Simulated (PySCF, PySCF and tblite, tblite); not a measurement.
# C9H9N: a path driven as a shift of bonds, and NMR exchange, part 2 of 2

PySCF and tblite. Atoms count from 0. Earlier steps stand in the parts before.

## 10. Shieldings, end: PBE0/pcSseg-1

Job settings and geometry (Å):

```
{"job": {"kind": "nmr", "xc": "PBE0", "basis": "pcSseg-1", "pop": false}, "charge": 0, "multiplicity": 1}
N      2.528080     0.308513     2.637773
C      2.422252    -0.027773     1.550566
C      2.257540    -0.441959     0.178967
C      0.831736    -0.180604    -0.262170
C      0.007677    -1.194659    -0.560701
C     -1.357143    -0.950574    -1.118811
C     -2.127266    -0.392789     0.037188
C     -1.877775     0.837054     0.499014
C     -0.786504     1.662962     0.062723
C      0.434424     1.206356    -0.285510
H      2.956004     0.130938    -0.439721
H      2.503704    -1.503641     0.099177
H      0.316761    -2.219724    -0.408075
H     -1.803638    -1.867711    -1.497204
H     -2.893119    -1.008904     0.485336
H     -2.511599     1.258609     1.267991
H     -0.929341     2.732635     0.146417
H     -1.305480    -0.209280    -1.922039
H      1.223875     1.927966    -0.458149
```

Output:

```text
coarse grid: 16416 points
cycle   1  E = -402.3958026246  dE =  1.662e+00  |g| = 5.187e-01  |ddm| = 4.201e+00
cycle   2  E = -402.2574362797  dE =  1.384e-01  |g| = 9.599e-01  |ddm| = 1.325e+00
cycle   3  E = -402.4604380315  dE = -2.030e-01  |g| = 1.749e-01  |ddm| = 8.310e-01
cycle   4  E = -402.4672519953  dE = -6.814e-03  |g| = 4.752e-02  |ddm| = 1.828e-01
cycle   5  E = -402.4677268968  dE = -4.749e-04  |g| = 1.622e-02  |ddm| = 6.283e-02
cycle   6  E = -402.4677804595  dE = -5.356e-05  |g| = 7.247e-03  |ddm| = 2.025e-02
cycle   7  E = -402.4677942061  dE = -1.375e-05  |g| = 1.205e-03  |ddm| = 7.991e-03
cycle   8  E = -402.4677945505  dE = -3.445e-07  |g| = 3.647e-04  |ddm| = 1.448e-03
final grid: 160216 points
cycle   9  E = -402.5281460001  dE = -5.715e-05  |g| = 7.911e-03  |ddm| = 4.783e-02
cycle  10  E = -402.5281452282  dE =  7.719e-07  |g| = 8.218e-03  |ddm| = 1.739e-02
cycle  11  E = -402.5281629115  dE = -1.768e-05  |g| = 6.853e-04  |ddm| = 9.493e-03
cycle  12  E = -402.5281629975  dE = -8.603e-08  |g| = 2.972e-04  |ddm| = 1.043e-03
cycle  13  E = -402.5281630138  dE = -1.628e-08  |g| = 1.468e-04  |ddm| = 3.421e-04
cycle  14  E = -402.5281630187  dE = -4.875e-09  |g| = 4.511e-05  |ddm| = 1.449e-04
cycle  15  E = -402.5281630191  dE = -3.868e-10  |g| = 1.680e-05  |ddm| = 3.977e-05
converged SCF energy = -402.5281630191

GIAO shielding tensors (ppm)
atom      isotropic    diamagn.    paramagn.     s11        s22        s33       span
  0 N      -33.903     339.952    -373.855   -200.004   -186.054    284.348    484.352
  1 C       64.725     260.434    -195.709    -52.907    -46.281    293.362    346.268
  2 C      160.847     246.877     -86.030    148.163    154.840    179.538     31.375
  3 C       52.105     262.019    -209.913    -54.062     57.339    153.038    207.100
  4 C       63.757     255.090    -191.332     -5.180     43.795    152.657    157.838
  5 C      154.762     250.257     -95.495    134.285    162.636    167.366     33.081
  6 C       61.457     257.648    -196.191    -18.778     39.328    163.822    182.599
  7 C       53.998     254.923    -200.926    -55.006     57.012    159.987    214.993
  8 C       45.629     255.231    -209.603    -70.067     41.335    165.617    235.684
  9 C       50.113     254.247    -204.133    -58.167     52.522    155.984    214.151
 10 H       28.496      27.280       1.216     25.140     26.785     33.562      8.422
 11 H       28.734      28.512       0.222     24.111     28.391     33.701      9.590
 12 H       26.381      33.999      -7.617     21.399     27.996     29.749      8.350
 13 H       28.685      30.857      -2.172     23.273     27.146     35.637     12.364
 14 H       26.062      31.339      -5.277     21.589     26.742     29.854      8.264
 15 H       25.000      30.420      -5.420     22.261     25.304     27.436      5.175
 16 H       24.418      30.662      -6.244     21.732     24.395     27.128      5.396
 17 H       30.516      30.879      -0.363     25.967     26.480     39.101     13.134
 18 H       24.723      32.670      -7.947     22.191     24.009     27.970      5.780
```

Run time: 40 s. Hardware: 1 thread of Arm Neoverse V2, shared host; peak memory 0.97 GiB.

Key values: HOMO -6.92 eV, LUMO -1.18 eV; dipole 3.92 D.

## 11. Kinetics and line shapes

Job settings and geometry (Å):

```
{"job": {"smiles": "N#CCC1=CC=CC=CC1", "charge": 0, "mult": 1, "motion": "shift", "what": "shift on cycloheptatriene", "atoms": [17, 9, 5], "drives": [{"terms": [["d", [17, 9], 1], ["d", [17, 5], -1]], "neg": true, "n": 14}], "study": "path", "level": {"kind": "nmr", "xc": "PBE0", "basis": "pcSseg-1"}, "fields": [270, 600, 700], "first": 0, "seed": 239, "kind": "path"}, "charge": 0, "multiplicity": 1}
N      2.440348     0.944214     2.308656
C      2.345947     0.339158     1.343649
C      2.196923    -0.408742     0.118743
C      0.766658    -0.316509    -0.349283
C     -0.028563    -1.392936    -0.441896
C     -1.436900    -1.347144    -0.713435
C     -2.274645    -0.380352    -0.278088
C     -1.875949     0.743538     0.521323
C     -0.698274     1.369527     0.414442
C      0.244883     1.044473    -0.700501
H      2.876598     0.018989    -0.627115
H      2.483032    -1.446940     0.306701
H      0.390215    -2.380112    -0.288348
H     -1.860536    -2.226276    -1.182417
H     -3.339184    -0.521837    -0.415261
H     -2.586426     1.070604     1.269240
H     -0.399643     2.122970     1.128076
H     -0.299920     0.997688    -1.648255
H      1.045634     1.778938    -0.773694
```

Output:

```text
stationary points (kcal/mol above the start)
  n  kind          group   xTB      DFT    lowest mode
  0  minimum      C1       0.00     0.00      36.5
  1  saddle       C1      31.16    36.70   -1421.0
  2  minimum      C1       1.31     1.43      29.9

GFN2-xTB energies: T/K, barrier G, reaction G (kcal/mol), k forward, k back (1/s)
 150.00    28.15     1.21   3.02e-29   1.74e-27
 200.00    28.21     1.19    6.2e-19   1.24e-17
 250.00    28.29     1.17   9.63e-13   1.01e-11
 298.15    28.39     1.15   9.67e-09   6.71e-08
 350.00    28.50     1.12   1.17e-05   5.85e-05
 400.00    28.62     1.10    0.00192    0.00763
 500.00    28.88     1.04       2.49       7.09

PBE0/pcSseg-1 + D3(BJ) energies: T/K, barrier G, reaction G (kcal/mol), k forward, k back (1/s)
 150.00    33.70     1.33   2.49e-37   2.14e-35
 200.00    33.76     1.31   5.36e-25   1.45e-23
 250.00    33.84     1.29   1.36e-17   1.82e-16
 298.15    33.94     1.27   8.29e-13   7.03e-12
 350.00    34.05     1.24      4e-09   2.38e-08
 400.00    34.17     1.22   1.79e-06   8.25e-06
 500.00    34.43     1.16    0.00934       0.03
```

Barriers by level (kcal/mol; entropies in cal/(mol K)). Zero-point and thermal terms come from xTB in every row. ΔG‡ leaves symmetry out; the rate counts one path; effective ΔG‡, where given, is the barrier that would give that rate by Eyring's equation alone:

| level | ΔE‡ | with zero-point | ΔH‡ | ΔS‡ | ΔG‡ (298 K) | ΔE of reaction | k at 298 K (1/s) | effective ΔG‡ |
| --- | --- | --- | --- | --- | --- | --- | --- | --- |
| GFN2-xTB | 31.15 | 28.10 | 27.76 | -2.1 | 28.39 | 1.31 | 9.7e-09 | 28.39 |
| PBE0/pcSseg-1 + D3(BJ) | 36.70 | 33.65 | 33.31 | -2.1 | 33.94 | 1.43 | 8.3e-13 | 33.94 |

Sites that the driver pairs across this motion, and where their lines would merge (no couplings; faster rotations or exchange between molecules can average them sooner):

| nucleus | sites: shielding (ppm) | proton frequency (MHz) | spread (Hz) | coalescence (K) | lines at 298 K |
| --- | --- | --- | --- | --- | --- |
| ¹³C | C5: 52.1; C5 (end): 154.8 | 700 | 18074 | above 800 | – |
| ¹³C | C9: 150.2; C9 (end): 50.1 | 700 | 17617 | above 800 | – |
| ¹H | H13: 24.78; H13 (end): 28.68 | 700 | 2732 | 790 | – |
| ¹H | H18: 28.48; H18 (end): 24.72 | 700 | 2629 | 789 | – |
| ¹³C | C6: 48.3; C6 (end): 61.5 | 700 | 2318 | 784 | – |
| ¹³C | C8: 55.8; C8 (end): 45.6 | 700 | 1797 | 775 | – |
| ¹³C | C4: 57.1; C4 (end): 63.8 | 700 | 1176 | 760 | – |
| ¹H | H16: 26.05; H16 (end): 24.42 | 700 | 1141 | 758 | – |

Rows that set an atom against itself at the end compare its shielding in the two forms.

## 12. Nudged elastic band

Job settings and geometry (Å):

```
{"job": {"spring": 200, "steps": 30, "start": "idpp", "xc": "GFN2-xTB", "basis": "xTB", "kind": "neb"}, "charge": 0, "multiplicity": 1}
N      2.428519     0.891452     2.328905
C      2.337408     0.312369     1.347795
C      2.192852    -0.404504     0.103875
C      0.760333    -0.311811    -0.356966
C     -0.037155    -1.387498    -0.438765
C     -1.447651    -1.341263    -0.698223
C     -2.280466    -0.371049    -0.260871
C     -1.873803     0.755988     0.529977
C     -0.696284     1.379940     0.410595
C      0.237593     1.048283    -0.710112
H      2.867676     0.047100    -0.631971
H      2.486980    -1.444909     0.265219
H      0.381505    -2.374541    -0.284131
H     -1.876320    -2.222623    -1.158380
H     -3.346260    -0.511917    -0.388479
H     -2.577647     1.087089     1.282362
H     -0.390961     2.136123     1.118431
H     -0.314683     0.997745    -1.653378
H      1.038554     1.781441    -0.793110
```

Output:

```text
image   E - E0 / eV
  0       0.0000
  1       0.1160
  2       0.6004
  3       1.8121
  4       0.6111
  5       0.1619
  6       0.0567
```

This input is unsound on purpose: springs far too stiff.

The run did not converge, so its numbers are no properties of the molecule.

## 13. Results

This closing draws on all 2 parts.

```
                               quantity                               value
       barrier (PBE0/pcSseg-1 + D3(BJ))  ΔE‡ 36.7, ΔG‡(298 K) 33.9 kcal/mol
                     barrier (GFN2-xTB)                   ΔE‡ 31.1 kcal/mol
                          rate at 298 K                         8.3e-13 s⁻¹
                        end of the path         1.4 kcal/mol from the start
stages that failed or stayed incomplete                                   1
```

In words: The barrier is 36.7 kcal/mol at the DFT level (xTB: 31.1); with thermal terms and the count of paths the DFT value gives a rate of 8.3e-13 s⁻¹ at 298 K. An error of 1.4 kcal/mol changes that rate tenfold. The moving atom is hydrogen and the barrier is narrow, so tunnelling, which is left out, should speed the exchange.
